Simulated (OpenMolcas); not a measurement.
# Rh³⁺ with 4 ligands (chloride): CASSCF and CASPT2 levels and susceptibility

Aim: the ligand-field states of Rh³⁺ in this surrounding, its lowest levels with spin-orbit coupling and its magnetic susceptibility.

The numbers are computed with OpenMolcas 26.06 (state-averaged CASSCF and CASPT2, spin-orbit coupling by RASSI with atomic mean-field integrals), except any that are marked as measured or tabulated.

## Step 1: The atom as given

```
Species                           : Rh³⁺ (rhodium, Z = 45, 42 electrons)
Basis                             : ANO-RCC-VTZP [7s6p4d2f1g], 140 functions with the ligands
Scalar Hamiltonian                : DKH2, point nucleus
Inactive shells                   : 1s 2s 2p 3s 3p 3d 4s 4p of the metal, and all ligand shells
Active space                      : 6 electrons in 5 orbitals (4d)
Some configurations of this space : 4d⁶
Orbitals                          : optimised for each spin and parity, averaged over all roots
```

The outer shells:

4d6
```
4d [↑↓][↑ ][↑ ][↑ ][↑ ]
```

Rh³⁺ is taken with 4 ligands (chloride) in square coordination (D4h) at 2.35 Å. A charge of +0.25 e stands 2.6 Å behind each ligand. Ligand basis ANO-RCC-VDZP. The distances are assumed, not relaxed.

```xyz
5

Rh    0.0000    0.0000    0.0000
Cl    2.3500    0.0000    0.0000
Cl    0.0000    2.3500    0.0000
Cl   -2.3500    0.0000    0.0000
Cl    0.0000   -2.3500    0.0000
```

Each step is its own input file, run in one work folder so that later steps find the files of earlier ones. Labels, J, g values, rates, χT and fits are worked out afterwards by a script from the matrices that RASSI stores. The input lists half of the charges; inversion (Group=XYZ) makes the rest.

## Step 2: GATEWAY and SEWARD: basis and integrals

Input file a.inp:

```
&GATEWAY
Coord
5

Rh 0.0 0.0 0.0
Cl 2.350000 0.000000 0.000000
Cl 0.000000 2.350000 0.000000
Cl -2.350000 0.000000 0.000000
Cl 0.000000 -2.350000 0.000000
Basis=Rh.ANO-RCC-VTZP,Cl.ANO-RCC-VDZP
Group=XYZ
NoMove
AngMom=0.0 0.0 0.0
AMFI
RICD
XField
2 Angstrom 0
4.950000 0.000000 0.000000 0.250000
0.000000 4.950000 0.000000 0.250000
&SEWARD
```

Started as:

```sh
$ OMP_NUM_THREADS=1 MOLCAS_MEM=2457 MOLCAS_PROJECT=a pymolcas a.inp > a.log
```

What it wrote:

```text
Basis set label: RH.ANO-RCC...7S6P4D2F1G.

      Electronic valence basis set:
      ------------------
      Associated Effective Charge  45.000000 au
      Associated Actual Charge     45.000000 au
      Nuclear Model: Point charge

      Shell  nPrim  nBasis  Cartesian Spherical Contaminant
         s      21       7        X
         p      18       6        X
         d      13       4                 X
         f       6       2                 X
         g       4       1                 X
                  Relativistic Douglas-Kroll-Hess integrals:
                    - DKH order of Hamiltonian: 2
                    - DKH order of Properties : 0
                  Atomic mean-field integrals
```

## Step 3: CASSCF: quintets of even parity, 5 roots

Input file a.inp:

```
&RASSCF
FileOrb=start.orb
Symmetry=1
Spin=5
nActEl=6 0 0
Inactive=27 27
Ras2=5 0
CIRoot=5 5 1
SDav=5
CIMx=300
Iter=150 100
PrWF=0.3
OrbListing=Nothing
MaxOrb=0
LevShft=1.0
>>> COPY $Project.JobIph JOB001
```

start.orb holds start orbitals that the driver prepared beforehand, or those of the step before.

What it wrote (excerpt; [...] marks lines left out):

```text
[...]
      Number of active orbitals                  5
[...]
      Spin quantum number                      2.0
[...]
      Active orbitals                            5   0
[...]
      Number of CSFs                             5
      Number of root(s) required                 5
[...]
      Convergence after 22 iterations
[...]
      Natural orbitals and occupation numbers for root  1
      sym 1:   1.000000   1.000000   2.000000   1.000000   1.000000
      Natural orbitals and occupation numbers for root  2
      sym 1:   1.000000   2.000000   1.000000   1.000000   1.000000
      Natural orbitals and occupation numbers for root  3
      sym 1:   2.000000   1.000000   1.000000   1.000000   1.000000
::    RASSCF root number  1 Total energy:  -6624.46596252
::    RASSCF root number  2 Total energy:  -6624.45724451
::    RASSCF root number  3 Total energy:  -6624.45724451
::    RASSCF root number  4 Total energy:  -6624.43790389
::    RASSCF root number  5 Total energy:  -6624.33987811
```

## Step 4: Reference wave functions, triplets of even parity, 45 roots

Input file a.inp:

```
&RASSCF
FileOrb=start.orb
Symmetry=1
Spin=3
nActEl=6 0 0
Inactive=27 27
Ras2=5 0
CIRoot=45 45 1
SDav=45
CIMx=300
Iter=150 100
PrWF=0.3
OrbListing=Nothing
MaxOrb=0
LevShft=1.0
>>> COPY $Project.JobIph JOB002
```

Started as:

```sh
$ OMP_NUM_THREADS=1 MOLCAS_MEM=2457 MOLCAS_PROJECT=a pymolcas a.inp > a.log
```

What it wrote (excerpt; [...] marks lines left out):

```text
[...]
      Number of active orbitals                  5
[...]
      Spin quantum number                      1.0
[...]
      Active orbitals                            5   0
[...]
      Number of CSFs                            45
      Number of root(s) required                45
[...]
      Convergence after 18 iterations
[...]
      Natural orbitals and occupation numbers for root  1
      sym 1:   1.988315   1.005220   0.998378   1.993644   0.014443
      Natural orbitals and occupation numbers for root  2
      sym 1:   1.005220   1.988315   1.993644   0.998378   0.014443
      Natural orbitals and occupation numbers for root  3
      sym 1:   1.968872   1.968872   1.002102   1.023008   0.037147
::    RASSCF root number  1 Total energy:  -6624.48629940
::    RASSCF root number  2 Total energy:  -6624.48629940
::    RASSCF root number  3 Total energy:  -6624.48581812
[...]
::    RASSCF root number 27 Total energy:  -6624.31195827
::    RASSCF root number 28 Total energy:  -6624.29485048
::    RASSCF root number 29 Total energy:  -6624.29212104
::    RASSCF root number 30 Total energy:  -6624.29212104
```

## Step 5: CASSCF: singlets of even parity, 50 roots

Input file a.inp:

```
&RASSCF
FileOrb=start.orb
Symmetry=1
Spin=1
nActEl=6 0 0
Inactive=27 27
Ras2=5 0
CIRoot=50 50 1
SDav=50
CIMx=300
Iter=150 100
PrWF=0.3
OrbListing=Nothing
MaxOrb=0
LevShft=1.0
>>> COPY $Project.JobIph JOB003
```

Started as:

```sh
$ OMP_NUM_THREADS=1 MOLCAS_MEM=2457 MOLCAS_PROJECT=a pymolcas a.inp > a.log
```

What it wrote (excerpt; [...] marks lines left out):

```text
[...]
      Number of active orbitals                  5
[...]
      Spin quantum number                      0.0
[...]
      Active orbitals                            5   0
[...]
      Number of CSFs                            50
      Number of root(s) required                50
[...]
      Convergence after 16 iterations
[...]
      Natural orbitals and occupation numbers for root  1
      sym 1:   1.551038   0.012833   1.443147   1.551038   1.441943
      Natural orbitals and occupation numbers for root  2
      sym 1:   0.302556   0.015769   1.871178   1.939318   1.871178
      Natural orbitals and occupation numbers for root  3
      sym 1:   1.022179   0.027612   1.984839   1.970365   0.995006
::    RASSCF root number  1 Total energy:  -6624.44840024
::    RASSCF root number  2 Total energy:  -6624.44450848
::    RASSCF root number  3 Total energy:  -6624.44378665
[...]
::    RASSCF root number 27 Total energy:  -6624.27857208
::    RASSCF root number 28 Total energy:  -6624.25864247
::    RASSCF root number 29 Total energy:  -6624.25864247
::    RASSCF root number 30 Total energy:  -6624.25778512
```

## Step 6: RASSI: spin-orbit coupling between the states

Input file a.inp:

```
&RASSI
NrOfJobIphs=3 5 45 50
1 2 3 4 5
1 2 3 4 5 6 7 8 9 10 11 12 13 14 15 16 17 18 19 20 21 22 23 24 25 26 27
28 29 30 31 32 33 34 35 36 37 38 39 40 41 42 43 44 45
1 2 3 4 5 6 7 8 9 10 11 12 13 14 15 16 17 18 19 20 21 22 23 24 25 26 27
28 29 30 31 32 33 34 35 36 37 38 39 40 41 42 43 44 45 46 47 48 49 50
IphNames
JOB001
JOB002
JOB003
EJob
SpinOrbit
DIPRint=1.0
SOCoupling=1000.0
Subsets=2
Property=9
'ANGMOM' 1 'ANGMOM' 2 'ANGMOM' 3 'MLTPL  1' 1 'MLTPL  1' 2 'MLTPL  1' 3
'AMFI' 1 'AMFI' 2 'AMFI' 3
SOProperty=3
'ANGMOM' 1 'ANGMOM' 2 'ANGMOM' 3
```

Started as:

```sh
$ OMP_NUM_THREADS=1 MOLCAS_MEM=2457 MOLCAS_PROJECT=a pymolcas a.inp > a.log
```

What it wrote (excerpt; [...] marks lines left out):

```text
SPIN-FREE ENERGIES:
  (Shifted by EMIN (a.u.) =      -6624.4862993966)
 SF State       Relative EMIN(au)   Rel lowest level(eV)    D:o, cm**(-1)
     6             0.0000000000        0.0000000000              0.0000
     7             0.0000000000        0.0000000000              0.0000
     8             0.0004812745        0.0130961470            105.6275
     9             0.0045983609        0.1251277746           1009.2236
     1             0.0203368729        0.5533945048           4463.4277
     2             0.0290548844        0.7906236814           6376.8100
     3             0.0290548844        0.7906236814           6376.8100
    10             0.0317714195        0.8645443688           6973.0206
    11             0.0317714195        0.8645443688           6973.0206
    51             0.0378991588        1.0312886498           8317.9039
[...]
Eigenvalues of complex Hamiltonian:
   -----------------------------------
  (Shifted by EMIN (a.u.) =      -6624.4862993966)
 SO State       Relative EMIN(au)   Rel lowest level(eV)    D:o, cm**(-1)
     1            -0.0088170400        0.0000000000              0.0000
     2            -0.0078492864        0.0263339185            212.3974
     3            -0.0078492864        0.0263339180            212.3974
     4            -0.0068851327        0.0525698753            424.0046
     5            -0.0030138819        0.1579119773           1273.6460
     6             0.0002654286        0.2471465619           1993.3715
     7             0.0009481475        0.2657242885           2143.2109
     8             0.0009481474        0.2657242878           2143.2109
     9             0.0046777916        0.3672130761           2961.7732
    10             0.0071702290        0.4350357520           3508.8000
    11             0.0071702290        0.4350357517           3508.8000
[...]
```

Time for these steps: 52 s (1 thread of Arm Neoverse V2, shared host).

Spin-free states, with their symmetry labels:

```csv
state,degeneracy,E (cm-1)
3E,2,0
triplet,1,106
triplet,1,1009
quintet,1,4463
5E,2,6377
triplet,2,6973
singlet,1,8318
singlet,1,9172
1E,2,9330
quintet,1,10622
singlet,1,11134
singlet,1,12470
singlet,2,14702
singlet,1,15377
triplet,1,19220
triplet,2,21075
triplet,1,22208
triplet,1,22682
triplet,2,22831
triplet,1,23500
triplet,1,23558
triplet,2,23849
triplet,1,23960
triplet,2,25403
```

With spin-orbit coupling:

| E (cm-1) | Degeneracy | Label | 2S+1 | g |
| --- | --- | --- | --- | --- |
| 0.0 | 1 |  | 3 |  |
| 212.4 | 2 |  | 3 | 0.00 0.00 0.01 |
| 424.0 | 1 |  | 3 |  |
| 1274 | 1 |  | 3 |  |
| 1993 | 1 |  | 3 |  |
| 2143 | 2 |  | 3 | 0.00 0.00 0.85 |
| 2962 | 1 |  | 3 |  |
| 3509 | 2 |  | 3 | 0.00 0.00 2.00 |
| 3659 | 1 |  | 3 |  |
| 5809 | 1 |  | 5 |  |
| 5928 | 1 |  | 5 |  |
| 6014 | 2 | E | 5 | 0.00 0.00 3.83 |
| 6059 | 1 |  | 5 |  |
| 7274 | 1 |  | 3 |  |
| 7557 | 2 | E | 5 | 0.00 0.00 9.43 |
| 7893 | 1 |  | 5 |  |
| 7998 | 2 |  | 5 | 0.00 0.00 0.65 |
| 8135 | 1 |  | 3 |  |
| 8141 | 1 |  | 5 |  |
| 8400 | 1 |  | 5 |  |
| 8839 | 2 | E | 5 | 0.00 0.00 5.41 |
| 9163 | 1 |  | 3 |  |
| 9410 | 1 |  | 5 |  |
| 9462 | 2 |  | 5 | 0.00 0.00 1.29 |

The table of states holds 24 of 76 computed; the rest, higher up, is left out. Principal g values are given for doublets only; a zero marks a field direction without first-order Zeeman splitting.

Powder χT (cm³ K/mol): 0.03 at 2 K, 0.08 at 5 K, 0.16 at 10 K, 0.31 at 20 K, 0.78 at 50 K, 1.42 at 100 K, 1.81 at 150 K, 2.03 at 200 K, 2.17 at 250 K, 2.25 at 300 K.

The orbitals of the open shell are 66 to 88 % metal; the Mulliken charge of the metal is +0.86 e.

## Step 7: CASPT2: IPEA 0.25, imaginary shift 0.1 (closed shells correlated: 4s 4p of the metal, with ligand shells; the Frozen line counts the rest)

Input file a.inp:

```
>>> COPY JOB001 $Project.JobIph
&CASPT2
Multistate=5 1 2 3 4 5
NoMult
Frozen=18 16
IPEA=0.25
Imaginary=0.1
MaxIter=60
WThr=0.0 0.3 0.05
PrWF=0.5
NoMix
>>> COPY JOB002 $Project.JobIph
&CASPT2
Multistate=45 1 2 3 4 5 6 7 8 9 10 11 12 13 14 15 16 17 18 19 20 21 22
23 24 25 26 27 28 29 30 31 32 33 34 35 36 37 38 39 40 41 42 43 44 45
NoMult
Frozen=18 16
IPEA=0.25
Imaginary=0.1
MaxIter=60
WThr=0.0 0.3 0.05
PrWF=0.5
NoMix
>>> COPY JOB003 $Project.JobIph
&CASPT2
Multistate=50 1 2 3 4 5 6 7 8 9 10 11 12 13 14 15 16 17 18 19 20 21 22
23 24 25 26 27 28 29 30 31 32 33 34 35 36 37 38 39 40 41 42 43 44 45 46
47 48 49 50
NoMult
Frozen=18 16
IPEA=0.25
Imaginary=0.1
MaxIter=60
WThr=0.0 0.3 0.05
PrWF=0.5
NoMix
```

Started as:

```sh
$ OMP_NUM_THREADS=1 MOLCAS_MEM=2457 MOLCAS_PROJECT=a pymolcas a.inp > a.log
```

What it wrote (excerpt; [...] marks lines left out):

```text
[...]
      Active orbitals                            5   0
[...]
      E2 (Variational):          -1.2177827468
      Total energy:           -6625.6837452704
[...]
::    CASPT2 Root  1     Total energy:  -6625.68374527
::    CASPT2 Root  2     Total energy:  -6625.66340615
[...]
::    CASPT2 Root 27     Total energy:  -6625.58599459
::    CASPT2 Root 28     Total energy:  -6625.53716335
::    CASPT2 Root 29     Total energy:  -6625.53716338
::    CASPT2 Root 30     Total energy:  -6625.56313751
```

Time for this run: 3.6 min (1 thread of Arm Neoverse V2, shared host).

SS-CASPT2: lowest energy less the reference's lowest, -1.2784 hartree; reference weights 0.607 to 0.704, a spread that points to intruder states, a small active space or orbitals unfit for some roots.

Spin-free states:

```csv
state,degeneracy,E (cm-1)
triplet,1,0
singlet,1,2345
singlet,1,3138
3E,2,3587
singlet,1,4291
triplet,2,4878
triplet,1,5279
singlet,1,6573
1E,2,8048
singlet,2,10884
singlet,1,16610
1A1,1,17737
quintet,1,17774
triplet,1,20729
singlet,1,21918
5E,2,22238
triplet,1,22945
singlet,1,23903
triplet,1,24179
triplet,1,24824
quintet,1,26692
singlet,2,26742
triplet,2,26812
triplet,2,27113
```

With spin-orbit coupling:

```json
{"E (cm-1)": "0", "Degeneracy": "1", "Label": "", "2S+1": "3", "g": ""}
{"E (cm-1)": "200", "Degeneracy": "2", "Label": "E", "2S+1": "3", "g": "0.00 0.00 3.63"}
{"E (cm-1)": "1590", "Degeneracy": "1", "Label": "", "2S+1": "1", "g": ""}
{"E (cm-1)": "2100", "Degeneracy": "1", "Label": "", "2S+1": "1", "g": ""}
{"E (cm-1)": "3470", "Degeneracy": "1", "Label": "", "2S+1": "1", "g": ""}
{"E (cm-1)": "4030", "Degeneracy": "2", "Label": "", "2S+1": "3", "g": "0.00 0.00 0.42"}
{"E (cm-1)": "4290", "Degeneracy": "1", "Label": "", "2S+1": "3", "g": ""}
{"E (cm-1)": "4320", "Degeneracy": "1", "Label": "", "2S+1": "3", "g": ""}
{"E (cm-1)": "4540", "Degeneracy": "1", "Label": "", "2S+1": "3", "g": ""}
{"E (cm-1)": "4980", "Degeneracy": "1", "Label": "", "2S+1": "3", "g": ""}
{"E (cm-1)": "5040", "Degeneracy": "1", "Label": "", "2S+1": "3", "g": ""}
{"E (cm-1)": "5370", "Degeneracy": "2", "Label": "", "2S+1": "3", "g": "0.00 0.00 0.64"}
{"E (cm-1)": "5820", "Degeneracy": "1", "Label": "", "2S+1": "3", "g": ""}
{"E (cm-1)": "6270", "Degeneracy": "2", "Label": "", "2S+1": "3", "g": "0.00 0.00 2.91"}
{"E (cm-1)": "6920", "Degeneracy": "1", "Label": "", "2S+1": "3", "g": ""}
{"E (cm-1)": "7000", "Degeneracy": "1", "Label": "", "2S+1": "3", "g": ""}
{"E (cm-1)": "7360", "Degeneracy": "1", "Label": "", "2S+1": "1", "g": ""}
{"E (cm-1)": "7480", "Degeneracy": "1", "Label": "", "2S+1": "3", "g": ""}
{"E (cm-1)": "9200", "Degeneracy": "2", "Label": "", "2S+1": "1", "g": "0.00 0.00 1.58"}
{"E (cm-1)": "11800", "Degeneracy": "2", "Label": "", "2S+1": "1", "g": "0.00 0.00 1.58"}
{"E (cm-1)": "17410", "Degeneracy": "1", "Label": "", "2S+1": "1", "g": ""}
{"E (cm-1)": "18190", "Degeneracy": "1", "Label": "", "2S+1": "5", "g": ""}
{"E (cm-1)": "18200", "Degeneracy": "2", "Label": "E", "2S+1": "5", "g": "0.00 0.00 3.88"}
{"E (cm-1)": "18210", "Degeneracy": "1", "Label": "", "2S+1": "5", "g": ""}
```

Powder χT (cm³ K/mol): 0.03 at 2 K, 0.07 at 5 K, 0.13 at 10 K, 0.27 at 20 K, 0.66 at 50 K, 1.18 at 100 K, 1.44 at 150 K, 1.56 at 200 K, 1.62 at 250 K, 1.66 at 300 K.

## Step 8: The methods side by side

A. CASSCF
B. SS-CASPT2, IPEA 0.25, imaginary shift 0.1 (closed shells correlated: 4s 4p of the metal, with ligand shells; the Frozen line counts the rest)

```csv
method,ground state,first state of that spin (cm-1),first gap with spin-orbit (cm-1),χT at 300 K
A,3E,triplet 105.6,212.4,2.25
B,triplet,3E 3587,202.3,1.66
```

## Step 9: What came out

| quantity | value |
| --- | --- |
| method | SS-CASPT2, IPEA 0.25, imaginary shift 0.1 (closed shells correlated: 4s 4p of the metal, with ligand shells; the Frozen line counts the rest) |
| spin-free ground state | triplet, 1-fold in its orbital part |
| first state of the same spin within the active space | 3E at 3590 cm⁻¹ |
| lowest level | 1-fold |
| next level | 202.3 cm⁻¹ |
| χT at 300 K | 1.66 cm³ K/mol |
| effective moment at 300 K | 3.64 μB |

Cost by method:

```csv
method,time of its own steps,time with the reference
A. CASSCF,52 s,52 s
"B. SS-CASPT2, IPEA 0.25, imaginary shift 0.1, +4s 4p",3.6 min,4.5 min
```

Times are of one thread on a shared host.

The spin-free ground state (triplet) is 1-fold and has less than the highest spin computed. χT at 300 K is 1.66, against 1.00 cm³ K/mol for the spin alone, so orbital moment adds to it. Reference weights range from 0.61 to 0.70, which points to intruder states or a small active space for some roots. With metal d orbitals alone active, the gaps between spin states are rough; where two lie within a few thousand cm-1, their order is open.
